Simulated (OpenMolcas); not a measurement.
# Au⁵⁺ among point charges: CASSCF and CASPT2 levels and susceptibility, part 2 of 2

How does a field of 4 point charges split the states of Au⁵⁺, and what χT follows?

OpenMolcas 26.06; ANO-RCC-VTZP, DKH2, active space 6 electrons in 5 orbitals (5d), orbitals: per spin and parity. Surroundings: 4 point charges of -1 e arranged as a square (D4h), 1.98 Å from the ion. The steps go on from the part before.

## Step 7: CASPT2: IPEA 0.25, imaginary shift 0.1 (closed shells correlated: 5s 5p)

The input, a.inp:

```
>>> COPY JOB001 $Project.JobIph
&CASPT2
Multistate=5 1 2 3 4 5
NoMult
Frozen=14 16
IPEA=0.25
Imaginary=0.1
MaxIter=60
WThr=0.0 0.3 0.05
PrWF=0.5
NoMix
>>> COPY JOB002 $Project.JobIph
&CASPT2
Multistate=45 1 2 3 4 5 6 7 8 9 10 11 12 13 14 15 16 17 18 19 20 21 22
23 24 25 26 27 28 29 30 31 32 33 34 35 36 37 38 39 40 41 42 43 44 45
NoMult
Frozen=14 16
IPEA=0.25
Imaginary=0.1
MaxIter=60
WThr=0.0 0.3 0.05
PrWF=0.5
NoMix
>>> COPY JOB003 $Project.JobIph
&CASPT2
Multistate=50 1 2 3 4 5 6 7 8 9 10 11 12 13 14 15 16 17 18 19 20 21 22
23 24 25 26 27 28 29 30 31 32 33 34 35 36 37 38 39 40 41 42 43 44 45 46
47 48 49 50
NoMult
Frozen=14 16
IPEA=0.25
Imaginary=0.1
MaxIter=60
WThr=0.0 0.3 0.05
PrWF=0.5
NoMix
```

Launch:

```bash
OMP_NUM_THREADS=1 MOLCAS_MEM=1689 MOLCAS_PROJECT=a pymolcas a.inp > a.log
```

Standard output:

```text
Orbital specifications:
      -----------------------

      Symmetry species                           1   2
                                                ag  au
      Frozen orbitals                           14  16
      Inactive orbitals                          1   3
      Active orbitals                            5   0
      Secondary orbitals                        22  23
      Deleted orbitals                           0   0
      Number of basis functions                 42  42
Type of calculation                        SS-CASPT2
      Fock operator                              state-specific
      IPEA shift                                 0.25
      Real shift                                 0.00
      Imaginary shift                            0.10
      The input orbitals will be transformed to quasi-canonical
Reference energy:      -18993.0386074512
      E2 (Non-variational):      -0.3096576205
      Shift correction:          -0.0000808749
      E2 (Variational):          -0.3097384954
      Total energy:          -18993.3483459467
      Residual norm:              0.0000008584
      Reference weight:           0.95552
      Contributions to the CASPT2 correlation energy
      Active & Virtual Only:         -0.0926191456
      One Inactive Excited:          -0.1521682600
      Two Inactive Excited:          -0.0648702149
Reference energy:      -18993.0335894352
      E2 (Non-variational):      -0.3102507667
      Shift correction:          -0.0000853735
      E2 (Variational):          -0.3103361402
      Total energy:          -18993.3439255754
      Residual norm:              0.0000000587
      Reference weight:           0.95512
      Contributions to the CASPT2 correlation energy
      Active & Virtual Only:         -0.0927775596
      One Inactive Excited:          -0.1525163673
      Two Inactive Excited:          -0.0649568398
::    CASPT2 Root  1     Total energy: -18993.34834595
::    CASPT2 Root  2     Total energy: -18993.34392558
::    CASPT2 Root  3     Total energy: -18993.34394637
::    CASPT2 Root  4     Total energy: -18993.31961616
::    CASPT2 Root  5     Total energy: -18993.30402833
Orbital specifications:
      -----------------------

      Symmetry species                           1   2
                                                ag  au
      Frozen orbitals                           14  16
      Inactive orbitals                          1   3
      Active orbitals                            5   0
      Secondary orbitals                        22  23
      Deleted orbitals                           0   0
      Number of basis functions                 42  42
Type of calculation                        SS-CASPT2
      Fock operator                              state-specific
      IPEA shift                                 0.25
      Real shift                                 0.00
      Imaginary shift                            0.10
      The input orbitals will be transformed to quasi-canonical
Reference energy:      -18992.9474267087
      E2 (Non-variational):      -0.3152852930
      Shift correction:          -0.0000811101
      E2 (Variational):          -0.3153664031
      Total energy:          -18993.2627931118
      Residual norm:              0.0000003651
      Reference weight:           0.95484
      Contributions to the CASPT2 correlation energy
      Active & Virtual Only:         -0.0955941864
      One Inactive Excited:          -0.1556470552
      Two Inactive Excited:          -0.0640440513
Reference energy:      -18992.9474267087
      E2 (Non-variational):      -0.3152852884
      Shift correction:          -0.0000811101
      E2 (Variational):          -0.3153663985
      Total energy:          -18993.2627931072
      Residual norm:              0.0000003651
      Reference weight:           0.95484
      Contributions to the CASPT2 correlation energy
      Active & Virtual Only:         -0.0955941809
      One Inactive Excited:          -0.1556470558
      Two Inactive Excited:          -0.0640440517
::    CASPT2 Root  1     Total energy: -18993.26279311
::    CASPT2 Root  2     Total energy: -18993.26279311
::    CASPT2 Root  3     Total energy: -18993.26109036
::    CASPT2 Root  4     Total energy: -18993.26398416
::    CASPT2 Root  5     Total energy: -18993.25890548
::    CASPT2 Root  6     Total energy: -18993.25890548
::    CASPT2 Root  7     Total energy: -18993.25592431
::    CASPT2 Root  8     Total energy: -18993.25280279
::    CASPT2 Root  9     Total energy: -18993.24906081
::    CASPT2 Root 10     Total energy: -18993.24906081
::    CASPT2 Root 11     Total energy: -18993.24754117
::    CASPT2 Root 12     Total energy: -18993.24715087
::    CASPT2 Root 13     Total energy: -18993.24693008
::    CASPT2 Root 14     Total energy: -18993.24693009
::    CASPT2 Root 15     Total energy: -18993.24702284
::    CASPT2 Root 16     Total energy: -18993.24644452
::    CASPT2 Root 17     Total energy: -18993.24644452
::    CASPT2 Root 18     Total energy: -18993.23733619
::    CASPT2 Root 19     Total energy: -18993.23368661
::    CASPT2 Root 20     Total energy: -18993.23464359
::    CASPT2 Root 21     Total energy: -18993.23464359
::    CASPT2 Root 22     Total energy: -18993.22770585
::    CASPT2 Root 23     Total energy: -18993.22319903
::    CASPT2 Root 24     Total energy: -18993.22319902
::    CASPT2 Root 25     Total energy: -18993.22059157
::    CASPT2 Root 26     Total energy: -18993.21482927
::    CASPT2 Root 27     Total energy: -18993.21200309
::    CASPT2 Root 28     Total energy: -18993.21200309
::    CASPT2 Root 29     Total energy: -18993.21067935
::    CASPT2 Root 30     Total energy: -18993.20792383
Orbital specifications:
      -----------------------

      Symmetry species                           1   2
                                                ag  au
      Frozen orbitals                           14  16
      Inactive orbitals                          1   3
      Active orbitals                            5   0
      Secondary orbitals                        22  23
      Deleted orbitals                           0   0
      Number of basis functions                 42  42
Type of calculation                        SS-CASPT2
      Fock operator                              state-specific
      IPEA shift                                 0.25
      Real shift                                 0.00
      Imaginary shift                            0.10
      The input orbitals will be transformed to quasi-canonical
Reference energy:      -18992.9010758087
      E2 (Non-variational):      -0.3199252686
      Shift correction:          -0.0000880020
      E2 (Variational):          -0.3200132706
      Total energy:          -18993.2210890792
      Residual norm:              0.0000003845
      Reference weight:           0.95338
      Contributions to the CASPT2 correlation energy
      Active & Virtual Only:         -0.0966603090
      One Inactive Excited:          -0.1618123486
      Two Inactive Excited:          -0.0614526110
Reference energy:      -18992.9003037132
      E2 (Non-variational):      -0.3205085118
      Shift correction:          -0.0000860551
      E2 (Variational):          -0.3205945669
      Total energy:          -18993.2208982801
      Residual norm:              0.0000003927
      Reference weight:           0.95333
      Contributions to the CASPT2 correlation energy
      Active & Virtual Only:         -0.0960859641
      One Inactive Excited:          -0.1636960223
      Two Inactive Excited:          -0.0607265254
::    CASPT2 Root  1     Total energy: -18993.22108908
::    CASPT2 Root  2     Total energy: -18993.22089828
::    CASPT2 Root  3     Total energy: -18993.21765123
::    CASPT2 Root  4     Total energy: -18993.21765124
::    CASPT2 Root  5     Total energy: -18993.21499696
::    CASPT2 Root  6     Total energy: -18993.20757661
::    CASPT2 Root  7     Total energy: -18993.21050572
::    CASPT2 Root  8     Total energy: -18993.21050572
::    CASPT2 Root  9     Total energy: -18993.21126099
::    CASPT2 Root 10     Total energy: -18993.21044166
::    CASPT2 Root 11     Total energy: -18993.20893000
::    CASPT2 Root 12     Total energy: -18993.20817584
::    CASPT2 Root 13     Total energy: -18993.20817585
::    CASPT2 Root 14     Total energy: -18993.20162786
::    CASPT2 Root 15     Total energy: -18993.19630924
::    CASPT2 Root 16     Total energy: -18993.19379226
::    CASPT2 Root 17     Total energy: -18993.19379227
::    CASPT2 Root 18     Total energy: -18993.19032264
::    CASPT2 Root 19     Total energy: -18993.18853026
::    CASPT2 Root 20     Total energy: -18993.18421405
::    CASPT2 Root 21     Total energy: -18993.18421405
::    CASPT2 Root 22     Total energy: -18993.18265045
::    CASPT2 Root 23     Total energy: -18993.18799532
::    CASPT2 Root 24     Total energy: -18993.18426384
::    CASPT2 Root 25     Total energy: -18993.18265207
::    CASPT2 Root 26     Total energy: -18993.17443116
::    CASPT2 Root 27     Total energy: -18993.17443116
::    CASPT2 Root 28     Total energy: -18993.17215380
::    CASPT2 Root 29     Total energy: -18993.17215380
::    CASPT2 Root 30     Total energy: -18993.15210571
```

This run: 16 s of run time, 1 thread, shared host.

SS-CASPT2: lowest energy less the reference's lowest, -0.3097 hartree; reference weights 0.943 to 0.956.

Spin-free states, with their symmetry labels:

| state | degeneracy | E (cm-1) | free-ion L (%) |
| --- | --- | --- | --- |
| 5A1 | 1 | 0 | D (100) |
| 5E | 2 | 968 | D (100) |
| 5B2 | 1 | 6305 | D (100) |
| 5B1 | 1 | 9727 | D (100) |
| 3B2 | 1 | 18515 | H (40) |
| 3E | 2 | 18777 | H (67) |
| 3A2 | 1 | 19150 | H (64) |
| 3E | 2 | 19630 | H (79) |
| 3A1 | 1 | 20284 | H (84) |
| 3B1 | 1 | 20969 | H (59) |
| 3E | 2 | 21791 | H (74) |
| 3A2 | 1 | 22124 | H (73) |
| 3B2 | 1 | 22210 | F (48) |
| 3B1 | 1 | 22238 | F (67) |
| 3E | 2 | 22258 | F (37) |
| 3E | 2 | 22365 | P (54) |
| 3A1 | 1 | 24364 | G (89) |
| 3E | 2 | 24955 | F (63) |
| 3A2 | 1 | 25165 | P (65) |
| 3A2 | 1 | 26477 | F (49) |
| 3E | 2 | 27467 | G (46) |
| 1B1 | 1 | 27930 | I (84) |
| 1B2 | 1 | 27972 | I (92) |
| 3B2 | 1 | 28039 | G (54) |

With spin-orbit coupling:

```tsv
E (cm-1)	Degeneracy	Label	2S+1	g
0	1	A1	5	
240	2	E	5	0.00 0.00 2.96
980	1	B1	5	
1190	1	B2	5	
2860	2	E	5	0.00 0.00 8.98
6520	1	A1	5	
6630	1	A2	5	
7500	1	B2	5	
7880	1	B1	5	
9480	2	E	5	0.00 0.00 4.30
10080	1	A1	5	
10950	1	A2	5	
11800	2	E	5	0.00 0.00 2.16
13290	1	B2	5	
14060	2	E	5	0.00 0.00 6.37
15630	1	B1	5	
17320	2	E	5	0.00 0.00 0.66
17990	1	A1	5	
19310	2	E	3	0.00 0.00 1.09
19530	1	B1	3	
19610	1	A1	3	
20690	1	A2	5	
20910	1	B2	3	
22260	2	E	3	0.00 0.00 5.16
```

Powder χT (cm³ K/mol): 0.06 at 2 K, 0.14 at 5 K, 0.29 at 10 K, 0.57 at 20 K, 1.43 at 50 K, 2.65 at 100 K, 3.38 at 150 K, 3.77 at 200 K, 3.99 at 250 K, 4.14 at 300 K.

## Step 8: The methods side by side

A. CASSCF
B. SS-CASPT2, IPEA 0.25, imaginary shift 0.1 (closed shells correlated: 5s 5p)

| method | ground state | first state of that spin (cm-1) | first gap with spin-orbit (cm-1) | χT at 300 K |
| --- | --- | --- | --- | --- |
| A | 5A1 | 5E 1101 | 277.8 | 4.13 |
| B | 5A1 | 5E 967.9 | 243.1 | 4.14 |

## Step 9: Summary of results

What follows sums up all 2 parts.

```
                                            quantity                                                                        value
                                              method  SS-CASPT2, IPEA 0.25, imaginary shift 0.1 (closed shells correlated: 5s 5p)
                              spin-free ground state                                              5A1, 1-fold in its orbital part
first state of the same spin within the active space                                                               5E at 968 cm⁻¹
                                        lowest level                                                                    1-fold A1
                                          next level                                                                   243.1 cm⁻¹
                                         χT at 300 K                                                               4.14 cm³ K/mol
                           effective moment at 300 K                                                                      5.76 μB
```

Cost by method:

| method | time of its own steps | time with the reference |
| --- | --- | --- |
| A. CASSCF | 24 s | 24 s |
| B. SS-CASPT2, IPEA 0.25, imaginary shift 0.1, +5s 5p | 16 s | 40 s |

Times are of one thread on a shared host.

In words: The spin-free ground state (5A1) comes to 100 % from free-ion D terms and keeps the highest spin of the shell. χT at 300 K is 4.14, against 3.01 cm³ K/mol for the spin alone, so orbital moment adds to it. An active space of the d shell alone favours high spin; real ions in strong fields can be low spin. The field of point charges can differ much from that of real complexes. With metal d orbitals alone active, the gaps between spin states are rough; where two lie within a few thousand cm-1, their order is open. Point charges carry no covalency, so the field is a model and not that of real ligands.

Cost: of two timed runs behind this, the shorter took 16 s of wall time and the longer 24 s, on one thread (processor not recorded).
